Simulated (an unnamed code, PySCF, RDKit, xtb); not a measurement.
**Solving C2H9SSi+, step by step**

Task: start from the formula C2H9SSi+ (charge +1), draw up candidate structures, narrow them down in stages, and characterise the one that lies lowest at 298.15 K.

Plan: many cheap relaxations first (GFN2-xTB), then density-functional screening, relaxation at B3LYP/6-31G*, vibrations and a final energy. The numbers are computed, not measured.

5 further runs of the same task are left out: 5 set aside as unsound or not needed.

## 1. Drawing up candidates

All bonding patterns within simple valence rules are listed by program: one Lewis structure each, at most two rings and one unusual centre or charged pair. O–O, O–halogen and N–halogen bonds and N–N–N chains are not drawn. That gives 11 candidates.

```csv
label,SMILES,spin
c030,CC[SH+][SiH3],singlet
c096,C[SH+]C[SiH3],singlet
c160,C[SiH](C)[SH2+],singlet
c380,[SiH3]CC[SH2+],singlet
c438,CC[SiH2][SH2+],singlet
c440,C[SiH2][SH+]C,singlet
c533,C[S+](C)[SiH3],singlet
c583,C[SH](C)[SiH2+],singlet
c654,[CH2+][S@H](C)[SiH3],singlet
c678,C[C@H]([SiH3])[SH2+],singlet
c832,C[SiH2]C[SH2+],singlet
```

Candidates are built by distance geometry, with a force field where one applies, in up to four conformers (letters a to d).

## 2. Search with GFN2-xTB

All 17 starts are relaxed the same way. One of them, c096b (enumerated, embedded by distance geometry and MMFF94), in full:

start.xyz reads:

```xyz
13
c096b
C     -0.922015     1.997553    -1.145645
C     -0.311689    -0.529980    -0.280904
S      0.393105     1.227866    -0.184034
Si    -1.632175    -0.827587     1.023976
H     -0.694101     3.048504    -1.220854
H     -1.896190     1.861158    -0.728007
H     -0.901804     1.587598    -2.193379
H      0.049389     1.603061     1.046043
H      0.520759    -1.190471    -0.027015
H     -0.596279    -0.713566    -1.223423
H     -2.038299    -2.253240     0.953057
H     -2.858276     0.028750     0.752421
H     -1.159652    -0.496125     2.406408
```

Run with:

```console
xtb start.xyz --gfn 2 --opt --chrg 1
```

The program printed, shortened:

```text
* xtb version 6.7.1
[...]
          :  # basis functions                  37          :
[...]
          :  # electrons                        26          :
[...]
          :  Hamiltonian                  GFN2-xTB          :
[...]
          :  net charge                          1          :
          :  unpaired electrons                  0          :
[...]
   *** convergence criteria satisfied after 12 iterations ***
[...]
   *** GEOMETRY OPTIMIZATION CONVERGED AFTER 12 ITERATIONS ***
[...]
   *** convergence criteria satisfied after 3 iterations ***
[...]
         ::                     SUMMARY                     ::
         :::::::::::::::::::::::::::::::::::::::::::::::::::::
         :: total energy             -13.387847585287 Eh    ::
         :: gradient norm              0.000515572999 Eh/a0 ::
         :: HOMO-LUMO gap              4.887623532012 eV    ::
         ::.................................................::
         :: SCC energy               -13.533799569566 Eh    ::
         :: -> isotropic ES            0.105193145965 Eh    ::
         :: -> anisotropic ES         -0.003773392777 Eh    ::
         :: -> anisotropic XC          0.006381968484 Eh    ::
         :: -> dispersion             -0.007189078938 Eh    ::
         :: repulsion energy           0.145951984279 Eh    ::
         :: add. restraining           0.000000000000 Eh    ::
         :: total charge               1.000000000000 e     ::
         :::::::::::::::::::::::::::::::::::::::::::::::::::::
[...]
        13        2.0000           -0.5880273             -16.0010 (HOMO)
        14                         -0.4084104             -11.1134 (LUMO)
[...]
          | TOTAL ENERGY              -13.387847585287 Eh   |
          | GRADIENT NORM               0.000515572999 Eh/α |
          | HOMO-LUMO GAP               4.887623532012 eV   |
           -------------------------------------------------
[...]
```

## 3. Distinct minima at GFN2-xTB

17 of the 17 relaxations converged. 17 distinct structures remain:

```csv
label,start,SMILES after,spin,energy (kcal/mol),note
c533a,drawn,C[S+](C)[SiH3],singlet,0.0,
c030a,drawn,CC[SH+][SiH3],singlet,1.6,
c030b,drawn,CC[SH+][SiH3],singlet,1.7,
c440a,drawn,C[SiH2][SH+]C,singlet,4.2,
c160a,drawn,C[SiH](C)[SH2+],singlet,7.5,
c438a,drawn,CC[SiH2][SH2+],singlet,8.6,
c096b,drawn,C[SH+]C[SiH3],singlet,26.6,
c096a,drawn,C[SH+]C[SiH3],singlet,27.4,
c678a,drawn,C[C@H]([SiH3])[SH2+],singlet,30.0,
c380a,drawn,[SiH3]CC[SH2+],singlet,32.3,
c380b,drawn,[SiH3]CC[SH2+],singlet,35.5,
c832d,drawn,C[SiH2]C[SH2+],singlet,35.8,
c832c,drawn,C[SiH2]C[SH2+],singlet,36.9,
c832a,drawn,C[SiH2]C[SH2+],singlet,36.9,
c832b,drawn,C[SiH2]C[SH2+],singlet,37.3,
c583a,drawn,[CH3][SH][CH3].[SiH2] ‡,singlet,67.8,fell apart
c654a,drawn,[CH2+][S@H](C)[SiH3],singlet,83.2,
```

‡ marks the bonded skeleton alone, with all bonds drawn single: no Lewis structure was assigned that passes a check against the bond lengths.

## 4. Single points on the low minima

A choice of the minima (the low ones first, few conformers of a pattern, up to a cap) and the lowest that fell apart get a single point at r2SCAN-D4/def2-SVP on the tight-binding geometry, and one at HF/STO-3G for comparison. The lowest singlets are also tried as triplets at the same geometry (label ending in t). The first, c533a:

input.yaml reads:

```yaml
crystal:
  periodic: [false, false, false]
  atoms:
    - symbol: C
      position_ang: [-1.503269, 1.384420, -1.313210]
    - symbol: C
      position_ang: [0.707538, 0.118910, -0.183848]
    - symbol: S
      position_ang: [-0.649913, 1.229909, 0.280784]
    - symbol: Si
      position_ang: [-2.057476, -0.220179, 1.407328]
    - symbol: H
      position_ang: [-0.855734, 1.932907, -1.991363]
    - symbol: H
      position_ang: [-2.412441, 1.954698, -1.149042]
    - symbol: H
      position_ang: [-1.736902, 0.406202, -1.721779]
    - symbol: H
      position_ang: [1.363580, 0.654459, -0.864319]
    - symbol: H
      position_ang: [0.325502, -0.780567, -0.656615]
    - symbol: H
      position_ang: [1.256589, -0.130439, 0.718947]
    - symbol: H
      position_ang: [-2.171343, -1.292043, 0.421779]
    - symbol: H
      position_ang: [-3.219179, 0.641462, 1.559473]
    - symbol: H
      position_ang: [-1.233151, -0.499635, 2.572450]
basis:
  gaussian:
    orbitals: def2-SVP
total_charge: 1
hamiltonian:
  xc: r2scan
  dispersion: d4
scf:
  lower_state_search: "off"
```

Run with:

```console
dft run input.yaml --threads 1 --pin off --max-ram 2610MiB --events-out events.jsonl --progress --plain --runs-dir runs
```

The program printed, shortened:

```text
Warning: RAYON_NUM_THREADS=1 ignored (pool sized by the plan → 1); use --threads N
Functional definition: r2SCAN
  name "r2SCAN"
[...]
1239 factors; their error is unknown
[...]
mean field -20916.45516366 eV, -768.6655495818 hartree, gradient 1.1e-6 eV, S^2 0.000000; 0 other end points of the search recorded, 0 dependent functions left out
reference -20916.45517394 eV, -768.6655499597 hartree; 25, 25 occupied and 84, 84 virtual orbitals, 1239 factors
Total energy: -20916.51760615 eV, -768.6678443012 hartree
Checks for a lower state left out: stability, starts, cluster_reference, orbital_swaps, neighbouring_geometries, increment
```

It took 3.9 s on 1 thread of Arm Neoverse V1, shared host.

Relative energies in kcal/mol, each column from its lowest structure that stays in one piece:

```csv
label,SMILES,spin,GFN2-xTB,HF/STO-3G,r2SCAN-D4/def2-SVP
c160a,C[SiH](C)[SH2+],singlet,7.5,0.0,0.0
c440a,C[SiH2][SH+]C,singlet,4.2,0.4,8.6
c533a,C[S+](C)[SiH3],singlet,0.0,1.7,15.9
c438a,CC[SiH2][SH2+],singlet,8.6,13.1,17.4
c030a,CC[SH+][SiH3],singlet,1.6,9.9,20.1
c030b,CC[SH+][SiH3],singlet,1.7,10.4,20.3
c583a,[CH3][SH][CH3].[SiH2] ‡,singlet,67.8,109.5,91.6
c160at,C[SiH](C)[SH2+],triplet,–,–,145.5
c440at,C[SiH2][SH+]C,triplet,–,–,156.1
c533at,C[S+](C)[SiH3],triplet,–,–,161.0
```

‡ marks the bonded skeleton alone, with all bonds drawn single: no Lewis structure was assigned that passes a check against the bond lengths.

## 5. Third filter: density-functional geometries

4 candidates are relaxed at B3LYP/6-31G* (chosen among the lowest in one piece). The first, c160a:

input.yaml reads:

```yaml
crystal:
  periodic: [false, false, false]
  atoms:
    - {symbol: C, position_ang: [-0.957793, 2.231149, -0.273836]}
    - {symbol: C, position_ang: [-0.016809, -0.762419, -1.133447]}
    - {symbol: S, position_ang: [-2.689156, -0.394087, 0.817087]}
    - {symbol: Si, position_ang: [-0.443455, 0.486385, 0.208752]}
    - {symbol: H, position_ang: [-0.098450, 2.807928, -0.610439]}
    - {symbol: H, position_ang: [-1.678288, 2.225108, -1.092435]}
    - {symbol: H, position_ang: [-1.404838, 2.782366, 0.553153]}
    - {symbol: H, position_ang: [0.140192, 0.289920, 1.533330]}
    - {symbol: H, position_ang: [-0.752100, -0.751558, -1.938413]}
    - {symbol: H, position_ang: [0.948915, -0.535151, -1.580513]}
    - {symbol: H, position_ang: [0.041253, -1.782767, -0.755224]}
    - {symbol: H, position_ang: [-2.898639, 0.280583, 1.947940]}
    - {symbol: H, position_ang: [-2.331136, -1.504192, 1.462670]}
basis:
  gaussian:
    orbitals: 6-31G_st_-spherical.json
scf:
  lower_state_search: off
total_charge: 1
relax:
  f_tol: 0.003
hamiltonian:
  xc: {name: B3LYP}
```

The basis set 6-31G* is read from a file made from the Basis Set Exchange's data (not shown).

Run with:

```console
dft run input.yaml --threads 1 --pin off --max-ram 2610MiB --events-out events.jsonl --progress --plain --runs-dir runs
```

The program printed, shortened:

```text
Warning: RAYON_NUM_THREADS=1 ignored (pool sized by the plan → 1); use --threads N
[...]
Functional definition: B3LYP
  name "B3LYP"
[...]
978 factors; integrals over basis functions are off by at most 6.3e-4 eV
[...]
mean field -20927.42090601 eV, -769.0685331805 hartree, gradient 2.4e-6 eV, S^2 0.000000; 0 other end points of the search recorded, 0 dependent functions left out
[...]
Atom 9 at     0.938230    -0.431451    -1.504647 Å, force     0.000075    -0.000216     0.000134 eV/Å
Atom 10 at     0.065606    -1.767415    -0.752390 Å, force     0.000274     0.000253    -0.000878 eV/Å
Atom 11 at    -2.895787     0.292155     1.981785 Å, force    -0.000066    -0.000199    -0.000170 eV/Å
Atom 12 at    -2.320457    -1.535611     1.464240 Å, force    -0.000186     0.000144    -0.000354 eV/Å
Dipole moment:    -0.148997    -0.155523     0.383167 e Å
Checks for a lower state left out: stability, starts, cluster_reference, orbital_swaps, neighbouring_geometries, increment
```

Wall time 26 s (1 thread of Arm Neoverse V1, shared host).

Energy change by step (eV): 0.0000, -0.0708, -0.0781, -0.0861, -0.0874, -0.0877, -0.0878.

After the run. Bond lengths: C1–Si4 1.862 Å, C2–Si4 1.862 Å, S3–Si4 2.383 Å, C1–H5 1.099 Å, C1–H6 1.095 Å, C1–H7 1.095 Å, Si4–H8 1.478 Å, C2–H9 1.095 Å, C2–H10 1.099 Å, C2–H11 1.095 Å, S3–H12 1.352 Å, S3–H13 1.352 Å. Some angles: C1–Si4–C2 118.6°, C1–Si4–S3 101.9°, C2–Si4–S3 101.9°, C1–Si4–H8 115.1°, C2–Si4–H8 115.1°, S3–Si4–H8 99.7°, Si4–C1–H5 108.0°, Si4–C1–H6 112.4°, Si4–C1–H7 112.7°, Si4–C2–H9 112.4°.

## 6. After refinement

```
label     spin  r2SCAN-D4/def2-SVP (kcal/mol)  B3LYP/6-31G*, relaxed (kcal/mol)     time
c160a  singlet                            0.0                               0.0     26 s
c440a  singlet                            8.6                               4.8     54 s
c533a  singlet                           15.9                               9.9     26 s
c438a  singlet                           17.4                              15.8  2.3 min
```

c160a: Bond lengths: C1–Si4 1.862 Å, C2–Si4 1.862 Å, S3–Si4 2.383 Å, C1–H5 1.099 Å, C1–H6 1.095 Å, C1–H7 1.095 Å, Si4–H8 1.478 Å, C2–H9 1.095 Å, C2–H10 1.099 Å, C2–H11 1.095 Å, S3–H12 1.352 Å, S3–H13 1.352 Å. Some angles: C1–Si4–C2 118.6°, C1–Si4–S3 101.9°, C2–Si4–S3 101.9°, C1–Si4–H8 115.1°, C2–Si4–H8 115.1°, S3–Si4–H8 99.7°, Si4–C1–H5 108.0°, Si4–C1–H6 112.4°, Si4–C1–H7 112.7°, Si4–C2–H9 112.4°.

c440a: Bond lengths: C2–S3 1.846 Å, C1–Si4 1.861 Å, S3–Si4 2.314 Å, C1–H5 1.095 Å, C1–H6 1.095 Å, C1–H7 1.098 Å, Si4–H8 1.476 Å, Si4–H9 1.477 Å, S3–H10 1.352 Å, C2–H11 1.090 Å, C2–H12 1.091 Å, C2–H13 1.092 Å. Some angles: C2–S3–Si4 104.5°, C1–Si4–S3 106.0°, C2–S3–H10 99.2°, Si4–S3–H10 99.7°, S3–C2–H11 111.0°, S3–C2–H12 107.1°, S3–C2–H13 106.4°, C1–Si4–H8 117.1°, C1–Si4–H9 117.0°, S3–Si4–H8 98.1°.

c533a: Bond lengths: C1–S3 1.837 Å, C2–S3 1.837 Å, S3–Si4 2.269 Å, C1–H5 1.092 Å, C1–H6 1.092 Å, C1–H7 1.092 Å, C2–H8 1.092 Å, C2–H9 1.092 Å, C2–H10 1.092 Å, Si4–H11 1.477 Å, Si4–H12 1.474 Å, Si4–H13 1.474 Å. Some angles: C1–S3–C2 102.7°, C1–S3–Si4 103.5°, C2–S3–Si4 103.5°, S3–C1–H5 107.2°, S3–C1–H6 107.3°, S3–C1–H7 111.0°, S3–C2–H8 107.2°, S3–C2–H9 111.0°, S3–C2–H10 107.3°, S3–Si4–H11 104.9°.

c438a: Bond lengths: C1–C2 1.552 Å, C2–Si4 1.867 Å, S3–Si4 2.364 Å, C1–H5 1.095 Å, C1–H6 1.095 Å, C1–H7 1.094 Å, C2–H8 1.097 Å, C2–H9 1.097 Å, Si4–H10 1.476 Å, Si4–H11 1.476 Å, S3–H12 1.353 Å, S3–H13 1.353 Å. Some angles: C1–C2–Si4 109.8°, C2–Si4–S3 105.8°, C1–C2–H8 110.2°, C1–C2–H9 110.1°, Si4–C2–H8 109.5°, Si4–C2–H9 109.9°, C2–C1–H5 112.1°, C2–C1–H6 112.0°, C2–C1–H7 109.1°, C2–Si4–H10 117.7°.

## 7. Are they minima? Harmonic frequencies

The lowest few in one piece go on as finalists (c438a drops out). Harmonic vibrations at B3LYP/6-31G* test each finalist and give the zero-point energy and the thermal terms. The first, c160a:

input.yaml reads:

```yaml
crystal:
  periodic: [false, false, false]
  atoms:
    - symbol: C
      position_ang: [-0.970773, 2.203420, -0.285200]
    - symbol: C
      position_ang: [-0.044841, -0.744333, -1.126964]
    - symbol: S
      position_ang: [-2.691367, -0.396819, 0.836192]
    - symbol: Si
      position_ang: [-0.558326, 0.454464, 0.201622]
    - symbol: H
      position_ang: [-0.042829, 2.692172, -0.612350]
    - symbol: H
      position_ang: [-1.675590, 2.248335, -1.122304]
    - symbol: H
      position_ang: [-1.366696, 2.791536, 0.549411]
    - symbol: H
      position_ang: [0.157905, 0.312650, 1.486302]
    - symbol: H
      position_ang: [-0.735378, -0.745838, -1.977073]
    - symbol: H
      position_ang: [0.938230, -0.431451, -1.504647]
    - symbol: H
      position_ang: [0.065606, -1.767415, -0.752390]
    - symbol: H
      position_ang: [-2.895787, 0.292155, 1.981785]
    - symbol: H
      position_ang: [-2.320457, -1.535611, 1.464240]
basis:
  gaussian:
    orbitals: 6-31G_st_-spherical.json
total_charge: 1
hamiltonian:
  xc: {name: B3LYP}
scf:
  lower_state_search: "off"
phonons: {}
```

The basis set 6-31G* is read from a file made from the Basis Set Exchange's data (not shown).

Run with:

```console
dft run input.yaml --threads 1 --pin off --max-ram 2610MiB --events-out events.jsonl --progress --plain --runs-dir runs
```

The program printed, shortened:

```text
Warning: RAYON_NUM_THREADS=1 ignored (pool sized by the plan → 1); use --threads N
[... 2 set-up lines as earlier in the session ...]
[...]
983 factors; integrals over basis functions are off by at most 5.3e-4 eV
[...]
mean field -20927.50866867 eV, -769.0717583986 hartree, gradient 3.1e-6 eV, S^2 0.000000; 0 other end points of the search recorded, 0 dependent functions left out
[...]
Atom 12 at    -2.320457    -1.535611     1.464240 Å, force    -0.000196     0.000132    -0.000334 eV/Å
Dipole moment:    -0.148998    -0.155523     0.383167 e Å
Vibrations: 109.43 144.80 149.38 152.64 177.90 217.91 317.46 571.27 619.24 644.44 655.67 725.56 729.24 825.66 887.89 906.35 939.11 1243.98 1346.58 1353.27 1467.17 1470.17 1478.34 1482.78 2312.48 2675.28 2691.29 3049.84 3050.69 3120.65 3121.26 3146.35 3146.48 cm⁻¹, zero-point energy 2.785339 eV
Checks for a lower state left out: stability, starts, cluster_reference, orbital_swaps, neighbouring_geometries, increment
```

It took 4.2 min on 1 thread of Arm Neoverse V1, shared host.

## 8. Thermal terms of the finalists

At 298.15 K and 1 atm, ideal gas, rigid rotor and harmonic oscillator:

```csv
label,SMILES,spin,point group,lowest mode (cm⁻¹),zero-point (kcal/mol),G − E (kcal/mol)
c160a,C[SiH](C)[SH2+],singlet,Cs,109,64.2,44.2
c440a,C[SiH2][SH+]C,singlet,C1,50,65.0,44.5
c533a,C[S+](C)[SiH3],singlet,Cs,109,65.0,45.4
```

Chiral structures get −RT ln 2 for their mirror image.

## 9. Energies at the top level

Each finalist gets a single point at CCSD(T)/def2-SVP + MP2/def2-TZVPP - MP2/def2-SVP.

c160a, CCSD(T)/def2-SVP:

Changes to input.yaml since step 7:

```diff
@@ -1 +1,3 @@
+basis:
+  gaussian: {orbitals: def2-SVP}
 crystal:
@@ -29,10 +31,3 @@
       position_ang: [-2.320457, -1.535611, 1.464240]
-basis:
-  gaussian:
-    orbitals: 6-31G_st_-spherical.json
 total_charge: 1
-hamiltonian:
-  xc: {name: B3LYP}
-scf:
-  lower_state_search: "off"
-phonons: {}
+correlation: {method: ccsd_t, frozen_orbitals: {S: 5, H: 0, C: 1, Si: 5}}
```

Run with:

```console
dft run input.yaml --threads 1 --pin off --max-ram 2610MiB --events-out events.jsonl --progress --plain --runs-dir runs
```

The program printed, shortened:

```text
Warning: RAYON_NUM_THREADS=1 ignored (pool sized by the plan → 1); use --threads N
Functional definition: HF
  name "HF"
[...]
1087 factors; integrals over basis functions are off by at most 1.1e-3 eV
[...]
mean field -20869.82660977 eV, -766.9519818324 hartree, gradient 1.5e-6 eV, S^2 0.000000; 0 other end points of the search recorded, 0 dependent functions left out
12 core orbitals not correlated: weight in the atoms' cores, before any rotation towards them, 1.000 or more for the frozen orbitals, at most 0.000 for the correlated occupied ones
reference -20869.82660977 eV, -766.9519818324 hartree; 13, 13 occupied and 84, 84 virtual orbitals, 1087 factors
second order -14.30463913 eV of doubles, -0.00000000 eV of singles
cycle   1  -15.62687504 eV  change    -1.3e0 eV  update   8.1e-2
[...]
cycle   8  -16.13542961 eV  change   -6.1e-6 eV  update   2.4e-5
perturbative correction -0.44693485 eV, -0.0164245529 hartree
Total energy: -20886.40897423 eV, -767.5613724864 hartree
```

It took 14 s on 1 thread of Arm Neoverse V1, shared host; peak memory 0.47 GiB.

## 10. c160a at MP2/def2-TZVPP

input.yaml reads:

```yaml
crystal:
  periodic: [false, false, false]
  atoms:
    - {symbol: C, position_ang: [-0.970773, 2.203420, -0.285200]}
    - {symbol: C, position_ang: [-0.044841, -0.744333, -1.126964]}
    - {symbol: S, position_ang: [-2.691367, -0.396819, 0.836192]}
    - {symbol: Si, position_ang: [-0.558326, 0.454464, 0.201622]}
    - {symbol: H, position_ang: [-0.042829, 2.692172, -0.612350]}
    - {symbol: H, position_ang: [-1.675590, 2.248335, -1.122304]}
    - {symbol: H, position_ang: [-1.366696, 2.791536, 0.549411]}
    - {symbol: H, position_ang: [0.157905, 0.312650, 1.486302]}
    - {symbol: H, position_ang: [-0.735378, -0.745838, -1.977073]}
    - {symbol: H, position_ang: [0.938230, -0.431451, -1.504647]}
    - {symbol: H, position_ang: [0.065606, -1.767415, -0.752390]}
    - {symbol: H, position_ang: [-2.895787, 0.292155, 1.981785]}
    - {symbol: H, position_ang: [-2.320457, -1.535611, 1.464240]}
basis:
  gaussian:
    orbitals: def2-TZVPP
total_charge: 1
correlation:
  method: mp2
  frozen_orbitals: {S: 5, H: 0, C: 1, Si: 5}
```

Run with:

```console
dft run input.yaml --threads 1 --pin off --max-ram 2610MiB --events-out events.jsonl --progress --plain --runs-dir runs
```

The program printed, shortened:

```text
Warning: RAYON_NUM_THREADS=1 ignored (pool sized by the plan → 1); use --threads N
[... 2 set-up lines as earlier in the session ...]
[...]
1524 factors; integrals over basis functions are off by at most 1.1e-3 eV
[...]
mean field -20878.89199454 eV, -767.2851285782 hartree, gradient 1.9e-6 eV, S^2 0.000000; 0 other end points of the search recorded, 0 dependent functions left out
12 core orbitals not correlated: weight in the atoms' cores, before any rotation towards them, 1.000 or more for the frozen orbitals, at most 0.000 for the correlated occupied ones
reference -20878.89199454 eV, -767.2851285782 hartree; 13, 13 occupied and 247, 247 virtual orbitals, 1524 factors
second order -17.91071888 eV of doubles, -0.00000000 eV of singles
Total energy: -20896.80271342 eV, -767.9433353565 hartree
```

It took 12 s on 1 thread of Arm Neoverse V1, shared host; peak memory 0.62 GiB.

## 11. c440a at CCSD(T)/def2-SVP

input.yaml reads:

```yaml
crystal:
  periodic: [false, false, false]
  atoms:
    - {symbol: C, position_ang: [1.420122, -1.298226, -1.097289]}
    - {symbol: C, position_ang: [-3.123032, -0.431715, 0.371393]}
    - {symbol: S, position_ang: [-1.487638, 0.133968, -0.272616]}
    - {symbol: Si, position_ang: [-0.318114, -1.819676, -0.684211]}
    - {symbol: H, position_ang: [1.451509, -0.623000, -1.958417]}
    - {symbol: H, position_ang: [1.926109, -0.825828, -0.249092]}
    - {symbol: H, position_ang: [1.990762, -2.198613, -1.360843]}
    - {symbol: H, position_ang: [-1.147809, -2.329444, -1.793188]}
    - {symbol: H, position_ang: [-0.513438, -2.569907, 0.573341]}
    - {symbol: H, position_ang: [-0.911309, 0.502467, 0.893822]}
    - {symbol: H, position_ang: [-2.997442, -1.185834, 1.148919]}
    - {symbol: H, position_ang: [-3.640906, 0.450068, 0.752621]}
    - {symbol: H, position_ang: [-3.667304, -0.836705, -0.483784]}
basis:
  gaussian:
    orbitals: def2-SVP
total_charge: 1
correlation:
  method: ccsd_t
  frozen_orbitals: {S: 5, H: 0, C: 1, Si: 5}
```

Run with:

```console
dft run input.yaml --threads 1 --pin off --max-ram 2610MiB --events-out events.jsonl --progress --plain --runs-dir runs
```

The program printed, shortened:

```text
Warning: RAYON_NUM_THREADS=1 ignored (pool sized by the plan → 1); use --threads N
[... 2 set-up lines as earlier in the session ...]
[...]
1085 factors; integrals over basis functions are off by at most 1.3e-3 eV
[...]
mean field -20869.50221775 eV, -766.9400606457 hartree, gradient 2.5e-6 eV, S^2 0.000000; 0 other end points of the search recorded, 0 dependent functions left out
12 core orbitals not correlated: weight in the atoms' cores, before any rotation towards them, 1.000 or more for the frozen orbitals, at most 0.000 for the correlated occupied ones
reference -20869.50221775 eV, -766.9400606457 hartree; 13, 13 occupied and 84, 84 virtual orbitals, 1085 factors
second order -14.23136074 eV of doubles, -0.00000000 eV of singles
cycle   1  -15.55482200 eV  change    -1.3e0 eV  update   8.3e-2
[...]
cycle   8  -16.08925865 eV  change   -2.6e-6 eV  update   3.2e-5
perturbative correction -0.45201154 eV, -0.0166111175 hartree
Total energy: -20886.04348794 eV, -767.5479411131 hartree
```

Wall time 13 s (1 thread of Arm Neoverse V1, shared host); peak memory 0.47 GiB.

(Part 1 of 2 ends here.)
